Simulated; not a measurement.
# LiTi: one candidate of a structure search, part 2 of 3

The task: take a trial cell of LiTi to zero force and stress.

DFT PBE, scalar-relativistic, plane waves, PAW. Earlier steps stand in the parts before.

## (5) Full relaxation

The end of the coarse run is made exact in the group found at a tolerance of 0.06 Å and reduced to its primitive cell.

input.yaml

```yaml
crystal:
  lattice:
    - [0.0, 2.5622083471, 2.5622083471]
    - [2.5622083471, 0.0, 2.5622083471]
    - [2.5622083471, 2.5622083471, 0.0]
  atoms:
    - { symbol: Li, position: [0.5, 0.5, 0.5], spin: 0.18 }
    - { symbol: Ti, position: [0.0, 0.0, 0.0], spin: 1.09 }
basis:
  ecutwfc: 420
kpoints:
  mp_grid: { grid: [18, 18, 18] }
hamiltonian:
  xc: pbe
scf:
  occupations: { method: gaussian, width: 0.1 }
output:
  forces: true
  stress: true
  eigenvalues: true
  populations: true
magnetization:
  spin_polarized: true
relax:
  adjacent_minimum: "off"
  f_tol: 0.01
  max_steps: 80
  cell: { stress_tol: 0.05 }
```

Started as:

```console
$ dft run input.yaml --threads 1 --pin off --max-ram 2560MiB --backend cpu --events-out ev --progress --plain --runs-dir out
```

The log of the run:

```text
Warning: RAYON_NUM_THREADS=1 ignored (pool sized by the plan → 1); use --threads N
Engine: dft, aarch64-unknown-linux-gnu
Pseudopotentials: kind: paw
Pseudopotential: Li, paw, valence charge 3, recommended cutoff 420 eV (normal), Li.paw
Pseudopotential: Ti, paw, valence charge 12, recommended cutoff 420 eV (normal), Ti.paw
Functional definition: PBE
  parameter kappa = 0.804
  parameter beta = 0.06672455060314922
  exchange = pbe_x(kappa = kappa, mu = beta*pi^2/3)
  correlation = pbe_c(beta = beta)
Crystal: 2 atoms, lattice volume = 33.641 Å³
Basis set: ecut = 420 eV, 645 PW (Γ), exchange–correlation on 50×50×50 points (8 copies of the dense FFT grid, shifted against one another)
Bands: 13, of which v1, the nominal top of the filled ones, is band 8 counted from 1 (7 counted from 0)
Symmetry: 48 space group operations
Space group: Fm-3m (ITA 225), of the structure as read, at distance tolerance 3.2e-5 Å
Magnetic group: BNS 225.116 (UNI 1618), of the structure as read, at distance tolerance 3.2e-5 Å
k-points: 195 of 5832
Non-local potential: Li, projectors of the file, l = 0: 3, l = 1: 2, l = 2: 1
Non-local potential: Ti, projectors of the file, l = 0: 3, l = 1: 2, l = 2: 3, l = 3: 1
PAW form: soft (Blöchl's): semilocal exchange-correlation on the pseudo side does not see the compensation charge
PAW one-centre angular grid: Li, 110 points (default); XC on 64 Gauss nodes
PAW one-centre angular grid: Ti, 590 points (default); XC on 64 Gauss nodes
Initial density: superposition of atomic densities (chi_scale 0.1, normalization cell)
Starting moments: Σ|m| = 1.27 μB on 2 of 2 sites
Initial wavefunctions: pseudopotential atomic-orbital guess
Functional: x = pbe(κ = 0.804, μ = 0.2195149727645171), c = pbe(β = 0.06672455060314922)
SCF iter   1: F=—  HF=-2702.759173 eV  |F-HF|=—  |Δ(HF+E_count)|=         —  Δρ=3.32e-2 (↑3.32e-2 ↓1.26e-2)  dr2=8.89e-1  dr2_m=5.28e-2  M=1.073 μB ∫|m|=1.073 μB  β_m=0.30  ethr=3.10e-3  ⟨swp⟩=4.1  Hψ=23245  notcnv=0
Mixer restart at iter 1: flushing history
preconditioner: auto → none  [metal: Δε(μ)=0.002 eV  Ē_g=4.260 eV  σ=0.100 eV  W_gap=0.01  n_scr=8 (ndim 8)  ℏωp=14.3 eV  f_vac=0.000  D(μ)=2.75/eV (n_scr^D=26)  sad-step TF]
SCF iter   2: F=—  HF=-2702.501389 eV  |F-HF|=—  |Δ(HF+E_count)|=   2.58e-1  Δρ=1.88e-2 (↑1.88e-2 ↓8.72e-3)  dr2=3.11e-1  dr2_m=2.20e-2  M=1.077 μB ∫|m|=1.077 μB  β_m=0.49  ethr=3.10e-3  ⟨swp⟩=2.0  Hψ=9898  notcnv=0  defer=299
SCF iter   3: F=—  HF=-2702.398168 eV  |F-HF|=—  |Δ(HF+E_count)|=   1.03e-1  Δρ=4.60e-3 (↑4.48e-3 ↓4.60e-3)  dr2=1.00e-2  dr2_m=2.56e-3  M=1.114 μB ∫|m|=1.115 μB  β_m=0.69  ethr=2.08e-3  ⟨swp⟩=2.3  Hψ=8016  notcnv=0  defer=303
SCF iter   4: F=—  HF=-2702.446208 eV  |F-HF|=—  |Δ(HF+E_count)|=         —  Δρ=6.47e-3 (↑6.47e-3 ↓4.10e-3)  dr2=3.19e-3  dr2_m=8.42e-3  M=1.293 μB ∫|m|=1.293 μB  β_m=0.69  ethr=6.67e-5  ⟨swp⟩=2.0  Hψ=11546  notcnv=0  defer=294
Mixer restart at iter 4: flushing history
SCF iter   5: F=—  HF=-2702.453596 eV  |F-HF|=—  |Δ(HF+E_count)|=   7.39e-3  Δρ=3.46e-3 (↑3.04e-3 ↓3.46e-3)  dr2=5.09e-4  dr2_m=3.02e-3  M=1.359 μB ∫|m|=1.359 μB  β_m=0.85  ethr=2.13e-5  ⟨swp⟩=2.2  Hψ=9571  notcnv=0  defer=294
SCF iter   6: F=—  HF=-2702.458608 eV  |F-HF|=—  |Δ(HF+E_count)|=   5.01e-3  Δρ=6.87e-3 (↑6.87e-3 ↓2.64e-3)  dr2=9.53e-3  dr2_m=6.37e-3  M=1.504 μB ∫|m|=1.504 μB  β_m=0.30  ethr=3.39e-6  ⟨swp⟩=2.1  Hψ=9723  notcnv=0  defer=294  recentre
SCF iter   7: F=—  HF=-2702.457813 eV  |F-HF|=—  |Δ(HF+E_count)|=   7.95e-4  Δρ=2.15e-3 (↑1.52e-3 ↓2.15e-3)  dr2=7.72e-4  dr2_m=8.36e-4  M=1.481 μB ∫|m|=1.481 μB  β_m=0.65  ethr=3.39e-6  ⟨swp⟩=2.2  Hψ=10009  notcnv=0  defer=294
SCF iter   8: F=—  HF=-2702.459404 eV  |F-HF|=—  |Δ(HF+E_count)|=   1.59e-3  Δρ=9.16e-4 (↑9.16e-4 ↓7.84e-4)  dr2=1.08e-5  dr2_m=2.22e-4  M=1.649 μB ∫|m|=1.649 μB  β_m=0.71  ethr=3.39e-6  ⟨swp⟩=2.0  Hψ=8648  notcnv=0  defer=293
SCF iter   9: F=—  HF=-2702.459383 eV  |F-HF|=—  |Δ(HF+E_count)|=   2.11e-5  Δρ=2.75e-4 (↑2.75e-4 ↓1.53e-4)  dr2=1.31e-5  dr2_m=1.21e-5  M=1.621 μB ∫|m|=1.621 μB  β_m=0.86  ethr=7.22e-8  ⟨swp⟩=2.3  Hψ=8374  notcnv=0  defer=293
SCF iter  10: F=—  HF=-2702.459406 eV  |F-HF|=—  |Δ(HF+E_count)|=   2.30e-5  Δρ=4.72e-5 (↑4.72e-5 ↓3.45e-5)  dr2=1.10e-6  dr2_m=2.72e-7  M=1.631 μB ∫|m|=1.631 μB  β_m=0.93  ethr=7.22e-8  ⟨swp⟩=2.0  Hψ=7337  notcnv=0  defer=293
SCF iter  11: F=—  HF=-2702.459408 eV  |F-HF|=—  |Δ(HF+E_count)|=   1.42e-6  Δρ=3.92e-5 (↑3.92e-5 ↓2.03e-5)  dr2=2.39e-7  dr2_m=2.51e-7  M=1.633 μB ∫|m|=1.633 μB  β_m=0.93  ethr=7.36e-9  ⟨swp⟩=2.6  Hψ=7201  notcnv=0  defer=292
SCF iter  12: F=—  HF=-2702.459408 eV  |F-HF|=—  |Δ(HF+E_count)|=   1.59e-7  Δρ=5.90e-6 (↑5.90e-6 ↓2.86e-6)  dr2=5.50e-9  dr2_m=5.56e-9  M=1.634 μB ∫|m|=1.634 μB  β_m=0.95  ethr=1.59e-9  ⟨swp⟩=2.4  Hψ=7488  notcnv=0  defer=292
SCF iter  13: F=-2702.459408 eV  HF=-2702.459408 eV  |F-HF|=2.73e-11  |Δ(HF+E_count)|=   1.14e-9  Δρ=2.17e-7 (↑1.16e-7 ↓2.17e-7)  dr2=3.42e-11  dr2_m=2.71e-12  M=1.634 μB ∫|m|=1.634 μB  ethr=3.67e-11  ⟨swp⟩=4.5  Hψ=18084  notcnv=0
SCF 1 converged in 13 iterations: F = -2702.459408 eV  dr2 = 3.42e-11
relax step   1: F+E_penalty+E_count = -2702.45940778 eV  Δ(F+E_penalty+E_count) = +0.000e0 eV  max|allowed force component| = 4.618e-30 eV/Å  Δτ_max = 0.0000 Å  P = +1.160 GPa  Ω = 33.641 Å³  (13 SCF iters, dr2 threshold 1.00e-7 eV, accepted)
Crystal: 2 atoms, lattice volume = 34.443 Å³
Initial density: handed on by an earlier stage of this run
Starting moments: Σ|m| = 1.27 μB on 2 of 2 sites; this step starts from the density that it was given
Initial wavefunctions: those handed on with the density
iter 1 solved again at ethr=8.08e-6 eV; its pass at ethr=3.10e-3 eV (dr2=1.21e-3 eV) is discarded
SCF iter   1: F=—  HF=-2702.463339 eV  |F-HF|=—  |Δ(HF+E_count)|=         —  Δρ=3.00e-3 (↑3.00e-3 ↓1.62e-3)  dr2=1.28e-3  dr2_m=1.56e-3  M=1.698 μB ∫|m|=1.698 μB  β_m=0.65  ethr=8.08e-6  ⟨swp⟩=1.3  Hψ=30398  notcnv=0
preconditioner: auto → none  [metal: Δε(μ)=0.004 eV  Ē_g=3.996 eV  σ=0.100 eV  W_gap=0.02  n_scr=0 (ndim 8)  ℏωp=14.1 eV  f_vac=0.000  D(μ)=3.29/eV (n_scr^D=50)]
SCF iter   2: F=—  HF=-2702.462529 eV  |F-HF|=—  |Δ(HF+E_count)|=   8.11e-4  Δρ=9.04e-4 (↑4.19e-4 ↓9.04e-4)  dr2=2.98e-4  dr2_m=6.84e-5  M=1.696 μB ∫|m|=1.696 μB  β_m=0.47  ethr=8.08e-6  ⟨swp⟩=2.0  Hψ=8197  notcnv=0
SCF iter   3: F=—  HF=-2702.462644 eV  |F-HF|=—  |Δ(HF+E_count)|=   1.16e-4  Δρ=5.29e-4 (↑5.29e-4 ↓5.01e-4)  dr2=1.18e-5  dr2_m=7.75e-5  M=1.700 μB ∫|m|=1.700 μB  β_m=0.59  ethr=1.99e-6  ⟨swp⟩=2.0  Hψ=7790  notcnv=0
SCF iter   4: F=—  HF=-2702.462665 eV  |F-HF|=—  |Δ(HF+E_count)|=   2.07e-5  Δρ=9.56e-5 (↑6.83e-5 ↓9.56e-5)  dr2=1.09e-6  dr2_m=1.83e-6  M=1.701 μB ∫|m|=1.701 μB  β_m=0.80  ethr=7.85e-8  ⟨swp⟩=2.2  Hψ=6467  notcnv=0
SCF iter   5: F=—  HF=-2702.462675 eV  |F-HF|=—  |Δ(HF+E_count)|=   9.75e-6  Δρ=4.44e-5 (↑4.44e-5 ↓2.43e-5)  dr2=3.87e-7  dr2_m=3.40e-7  M=1.700 μB ∫|m|=1.700 μB  β_m=0.90  ethr=7.29e-9  ⟨swp⟩=2.3  Hψ=7334  notcnv=0
SCF iter   6: F=—  HF=-2702.462676 eV  |F-HF|=—  |Δ(HF+E_count)|=   1.55e-6  Δρ=4.09e-5 (↑4.09e-5 ↓2.00e-5)  dr2=3.41e-7  dr2_m=2.64e-7  M=1.699 μB ∫|m|=1.699 μB  β_m=0.95  ethr=2.58e-9  ⟨swp⟩=2.1  Hψ=6191  notcnv=0
SCF iter   7: F=—  HF=-2702.462678 eV  |F-HF|=—  |Δ(HF+E_count)|=   1.41e-6  Δρ=2.75e-6 (↑2.39e-6 ↓2.75e-6)  dr2=5.82e-9  dr2_m=8.65e-10  M=1.696 μB ∫|m|=1.696 μB  β_m=0.97  ethr=2.27e-9  ⟨swp⟩=2.1  Hψ=8142  notcnv=0
SCF iter   8: F=-2702.462678 eV  HF=-2702.462678 eV  |F-HF|=7.42e-9  |Δ(HF+E_count)|=   2.34e-8  Δρ=3.74e-6 (↑3.74e-6 ↓1.10e-6)  dr2=9.12e-9  dr2_m=9.57e-10  M=1.696 μB ∫|m|=1.696 μB  ethr=3.88e-11  ⟨swp⟩=1.8  Hψ=14327  notcnv=0
SCF 2 converged in 8 iterations: F = -2702.462678 eV  dr2 = 9.12e-9
relax step   2: F+E_penalty+E_count = -2702.46267777 eV  Δ(F+E_penalty+E_count) = -3.270e-3 eV  max|allowed force component| = 9.762e-30 eV/Å  Δτ_max = 0.0000 Å  P = +0.191 GPa  Ω = 34.443 Å³  energy of the carried Pulay correction = -5.058e-5 eV  (8 SCF iters, dr2 threshold 2.00e-7 eV, accepted)
Crystal: 2 atoms, lattice volume = 34.605 Å³
iter 1 solved again at ethr=2.92e-7 eV; its pass at ethr=3.10e-3 eV (dr2=4.38e-5 eV) is discarded
SCF iter   1: F=—  HF=-2702.462797 eV  |F-HF|=—  |Δ(HF+E_count)|=         —  Δρ=6.11e-4 (↑6.11e-4 ↓3.32e-4)  dr2=5.17e-5  dr2_m=6.51e-5  M=1.709 μB ∫|m|=1.709 μB  β_m=0.65  ethr=2.92e-7  ⟨swp⟩=2.2  Hψ=29706  notcnv=0
preconditioner: auto → none  [metal: Δε(μ)=0.002 eV  Ē_g=3.989 eV  σ=0.100 eV  W_gap=0.01  n_scr=0 (ndim 8)  ℏωp=14.1 eV  f_vac=0.000  D(μ)=3.30/eV (n_scr^D=50)]
SCF iter   2: F=—  HF=-2702.462764 eV  |F-HF|=—  |Δ(HF+E_count)|=   3.26e-5  Δρ=1.83e-4 (↑8.34e-5 ↓1.83e-4)  dr2=1.18e-5  dr2_m=2.91e-6  M=1.709 μB ∫|m|=1.709 μB  β_m=0.47  ethr=2.92e-7  ⟨swp⟩=2.2  Hψ=7711  notcnv=0
SCF iter   3: F=—  HF=-2702.462768 eV  |F-HF|=—  |Δ(HF+E_count)|=   4.07e-6  Δρ=1.08e-4 (↑1.08e-4 ↓1.01e-4)  dr2=4.85e-7  dr2_m=3.22e-6  M=1.709 μB ∫|m|=1.709 μB  β_m=0.59  ethr=7.85e-8  ⟨swp⟩=2.0  Hψ=7614  notcnv=0
SCF iter   4: F=—  HF=-2702.462769 eV  |F-HF|=—  |Δ(HF+E_count)|=   5.95e-7  Δρ=7.38e-6 (↑7.38e-6 ↓7.07e-6)  dr2=7.06e-8  dr2_m=3.31e-9  M=1.710 μB ∫|m|=1.710 μB  β_m=0.79  ethr=3.24e-9  ⟨swp⟩=2.5  Hψ=7197  notcnv=0
SCF iter   5: F=—  HF=-2702.462769 eV  |F-HF|=—  |Δ(HF+E_count)|=   2.67e-7  Δρ=5.87e-6 (↑5.87e-6 ↓3.25e-6)  dr2=8.31e-9  dr2_m=5.84e-9  M=1.709 μB ∫|m|=1.709 μB  β_m=0.90  ethr=4.71e-10  ⟨swp⟩=2.5  Hψ=7151  notcnv=0
SCF iter   6: F=—  HF=-2702.462769 eV  |F-HF|=—  |Δ(HF+E_count)|=   4.36e-8  Δρ=5.58e-6 (↑5.58e-6 ↓3.02e-6)  dr2=5.47e-9  dr2_m=5.33e-9  M=1.709 μB ∫|m|=1.709 μB  β_m=0.95  ethr=5.54e-11  ⟨swp⟩=2.6  Hψ=7382  notcnv=0
SCF iter   7: F=-2702.462769 eV  HF=-2702.462769 eV  |F-HF|=9.75e-10  |Δ(HF+E_count)|=   3.44e-8  Δρ=1.38e-6 (↑1.38e-6 ↓4.58e-7)  dr2=1.32e-9  dr2_m=1.40e-10  M=1.709 μB ∫|m|=1.709 μB  ethr=3.64e-11  ⟨swp⟩=1.5  Hψ=15076  notcnv=0
SCF 3 converged in 7 iterations: F = -2702.462769 eV  dr2 = 1.32e-9
relax step   3: F+E_penalty+E_count = -2702.46276901 eV  Δ(F+E_penalty+E_count) = -9.124e-5 eV  max|allowed force component| = 3.123e-30 eV/Å  Δτ_max = 0.0000 Å  P = +0.011 GPa  Ω = 34.605 Å³  energy of the carried Pulay correction = -6.067e-5 eV  (7 SCF iters, dr2 threshold 9.08e-8 eV, accepted)
Initial wavefunctions: pseudopotential atomic-orbital guess (no wavefunctions were taken with the density)
iter 1 solved again at ethr=3.87e-9 eV; its pass at ethr=3.10e-3 eV (dr2=5.80e-7 eV) is discarded
SCF iter   1: F=—  HF=-2702.462761 eV  |F-HF|=—  |Δ(HF+E_count)|=         —  Δρ=1.03e-4 (↑1.03e-4 ↓8.90e-5)  dr2=2.78e-7  dr2_m=3.86e-8  M=1.709 μB ∫|m|=1.709 μB  β_m=0.65  ethr=3.87e-9  ⟨swp⟩=2.9  Hψ=38432  notcnv=0
preconditioner: auto → none  [metal: Δε(μ)=0.003 eV  Ē_g=3.990 eV  σ=0.100 eV  W_gap=0.02  n_scr=0 (ndim 8)  ℏωp=14.1 eV  f_vac=0.000  D(μ)=3.30/eV (n_scr^D=50)]
SCF iter   2: F=—  HF=-2702.462816 eV  |F-HF|=—  |Δ(HF+E_count)|=   5.53e-5  Δρ=3.65e-5 (↑3.65e-5 ↓3.11e-5)  dr2=4.40e-8  dr2_m=7.52e-9  M=1.709 μB ∫|m|=1.709 μB  β_m=0.63  ethr=1.85e-9  ⟨swp⟩=2.0  Hψ=7034  notcnv=0
SCF iter   3: F=—  HF=-2702.462824 eV  |F-HF|=—  |Δ(HF+E_count)|=   7.65e-6  Δρ=5.34e-6 (↑5.34e-6 ↓3.57e-6)  dr2=6.49e-9  dr2_m=7.90e-10  M=1.709 μB ∫|m|=1.709 μB  β_m=0.55  ethr=2.93e-10  ⟨swp⟩=2.3  Hψ=7706  notcnv=0
SCF iter   4: F=—  HF=-2702.462824 eV  |F-HF|=—  |Δ(HF+E_count)|=   8.72e-8  Δρ=5.84e-7 (↑5.84e-7 ↓4.07e-7)  dr2=1.05e-10  dr2_m=3.72e-11  M=1.709 μB ∫|m|=1.709 μB  β_m=0.74  ethr=4.32e-11  ⟨swp⟩=2.0  Hψ=7260  notcnv=0
SCF iter   5: F=—  HF=-2702.462824 eV  |F-HF|=—  |Δ(HF+E_count)|=   4.57e-8  Δρ=1.74e-7 (↑1.74e-7 ↓1.55e-7)  dr2=2.34e-12  dr2_m=7.49e-12  M=1.709 μB ∫|m|=1.709 μB  β_m=0.87  ethr=1.00e-12  ⟨swp⟩=2.0  Hψ=7749  notcnv=0
SCF iter   6: F=-2702.462824 eV  HF=-2702.462824 eV  |F-HF|=1.36e-12  |Δ(HF+E_count)|=  3.77e-11  Δρ=5.20e-8 (↑5.20e-8 ↓4.00e-8)  dr2=1.56e-12  dr2_m=3.50e-13  M=1.709 μB ∫|m|=1.709 μB  ethr=1.00e-12  ⟨swp⟩=3.2  Hψ=17352  notcnv=0
SCF 4 converged in 6 iterations: F = -2702.462824 eV  dr2 = 1.56e-12
relax step   4: F+E_penalty+E_count = -2702.46282380 eV  Δ(F+E_penalty+E_count) = -5.479e-5 eV  max|allowed force component| = 2.432e-30 eV/Å  Δτ_max = 0.0000 Å  P = +0.010 GPa  Ω = 34.605 Å³  stress off target by 9.75e-3 GPa  SCF on the basis re-selected at this cell (its energy is not comparable with the rows above)  (6 SCF iters)
basis re-selected at this cell: Δ(F+E_penalty+E_count) = -5.479e-5 eV, ΔP = -0.001 GPa vs the last step (what re-selecting the basis moved, of the pressure what is left beyond the Pulay correction that the steps carried, after the strain that the cell walked since its last selection, with what the two solves' SCF thresholds leave and, on support functions, any second-order correction that the steps lacked; it is no measure of the basis error at this ecutwfc). This SCF's stress stands 9.75e-3 GPa from its target on what of the cell is left free (relax.cell.stress_tol is 5.00e-2 GPa) and its largest allowed force component is 2.43e-30 eV/Å (relax.f_tol is 1.00e-2 eV/Å): within both
SCF converged after 6 iterations
Magnetization: 1.7089 μB (8.3545 up, 6.6455 down)
Absolute magnetization: 1.7089 μB (∫|ρ↑−ρ↓|, with the PAW one-centre terms)
Spin contamination: 0.0014 ħ² per cell (⟨S²⟩ above its minimum at these occupations)
Per-site moments (μB) at R_I (Å): [(0.1683928470426456, 1.0669063573727806), (1.0681620529658826, 1.0669063573727806)]
Free energy (F): -2702.462824 eV
Harris-Foulkes:  -2702.462824 eV  (|F-HF|=1.36e-12)
Internal energy: -2702.446333 eV  (E = F + TS)
E sigma→0 (E₀):  -2702.454579 eV
Entropy (-TS):   -0.016490 eV (-8.245 meV/atom)
Fermi energy:    7.211925 eV
--- Per-component energies (eV) ---
  E_band       = -301.647589
  E_kinetic    = 292.346984
  E_local      = -1168.130162  (includes V_loc(G=0)·N_el)
  E_nonlocal   = -22.412115
  E_hartree    = 457.269537
  E_xc         = -106.498675
  E_vxc        = -133.462210  (∫ρ·V_xc dr)
  E_paw        = -1069.463542  (= ΣΔE_a)
  E_vpaw       = -184.529302  (= ΣTr[D̂ρ^β])
  E_aug_tail   = 0.000183  (compensation charges beyond the density's cutoff)
  E_ewald      = -1085.558545
  E_smearing   = -0.016490  (= −TS)
  E_closure    = -0.000000  (closes the sum)
  Σ components = -2702.462824   (vs F -2702.462824, Δ=0.00e0)
--- Forces (eV/Å), atoms counted from 1 ---
  atom   1  Li     0.00000000    -0.00000000    -0.00000000
  atom   2  Ti    -0.00000000     0.00000000    -0.00000000
  max |Σ_I F_I| component: 4.37e-30 eV/Å
--- Stress (GPa, compression-positive) ---
        0.009750       0.000000       0.000000
        0.000000       0.009750      -0.000000
        0.000000      -0.000000       0.009750
  P = ⅓ Tr σ = 0.0098 GPa (0.098 kbar)
--- Band table (eV; the first three rows and the last of 390) ---
  k-point 0 ↑: bands = ["-50.2297", "-38.3718", "-26.4608", "-26.4608", "-26.4608", "2.1605", "7.5334", "7.5334", "7.5334", "7.7138", "7.7138", "15.1362", "15.1362"]
  k-point 1 ↑: bands = ["-50.2295", "-38.3718", "-26.4626", "-26.4611", "-26.4611", "2.2090", "7.4960", "7.5456", "7.5456", "7.6956", "7.6956", "14.9958", "15.1833"]
  k-point 2 ↑: bands = ["-50.2289", "-38.3718", "-26.4676", "-26.4619", "-26.4619", "2.3527", "7.3911", "7.5240", "7.5240", "7.7038", "7.7038", "14.5710", "15.3157"]
  k-point 194 ↓: bands = ["-49.1478", "-38.2567", "-25.4299", "-25.4234", "-25.4061", "6.8396", "6.8422", "7.5430", "8.3789", "9.6708", "10.5572", "10.9236", "11.3087"]
--- Relaxed structure (3 steps of the walk, 3 accepted, 1 SCFs on fresh bases) ---
  F+E_penalty+E_count = -2702.46282380 eV   max|allowed force component| = 2.432e-30 eV/Å   (the final SCF, on the basis selected at the relaxed cell)
  cell:  # Å, volume = 34.6049 Å³
    - [1.480842497060281e-34, 2.5864396542370436, 2.5864396542370436]
    - [2.5864396542370436, -6.209984665091501e-35, 2.5864396542370436]
    - [2.5864396542370436, 2.5864396542370436, -2.866146768503769e-35]
  atoms:
    - { symbol: Li, position: [0.5, 0.5, 0.5] }
    - { symbol: Ti, position: [2.7404561369724183e-36, -2.348962403137629e-36, -2.3489624031219627e-36] }
--- Löwdin populations: 2 sites ---
  site symbol       q [e]    m [muB]
     0     Li      2.7879     0.0879
     1     Ti     11.8169     1.5625
  spilling = 0.026350 (of n_electrons = 15.000000)
```

Run time: 38 s. Hardware: 1 thread of Arm Neoverse V2, shared host; peak memory 0.45 GiB.

Step by step:

| step | E - E(step 1) (eV/cell) | largest force component (eV/Å) | pressure (GPa) | volume (Å³) |
| --- | --- | --- | --- | --- |
| 1 | 0.0000 | 0.0000 | 1.16 | 33.64 |
| 2 | -0.0033 | 0.0000 | 0.19 | 34.44 |
| 3 | -0.0034 | 0.0000 | 0.01 | 34.60 |
| 4 | -0.0034 | 0.0000 | 0.01 | 34.60 |

Step 1 is the start. Step 4 repeats the geometry before it on a plane-wave basis chosen anew for that cell, so its energy need not be comparable with the rows above.

Lengths and angles in the start's conventional setting:

|  | before | after | change |
| --- | --- | --- | --- |
| a (Å) | 5.124 | 5.173 | +0.9 % |
| b (Å) | 5.124 | 5.173 | +0.9 % |
| c (Å) | 5.124 | 5.173 | +0.9 % |
| volume (Å³/atom) | 16.82 | 17.30 | +2.9 % |
| shortest distance (Å) | 2.562 | 2.586 | +0.9 % |
| space group (0.01 Å) | Fm-3m | Fm-3m | same |

The run keeps the 48 symmetry operations of the start, so it could not have lowered the symmetry.

Per atom:

| atom | moment in the atom's sphere (μB) | Löwdin electrons |
| --- | --- | --- |
| Li1 | 0.17 | 2.79 |
| Ti2 | 1.07 | 11.82 |

The Löwdin counts miss 0.40 of the 15 electrons, which the atomic orbitals do not span, so they are no charges.

(Continued in part 3 of 3.)
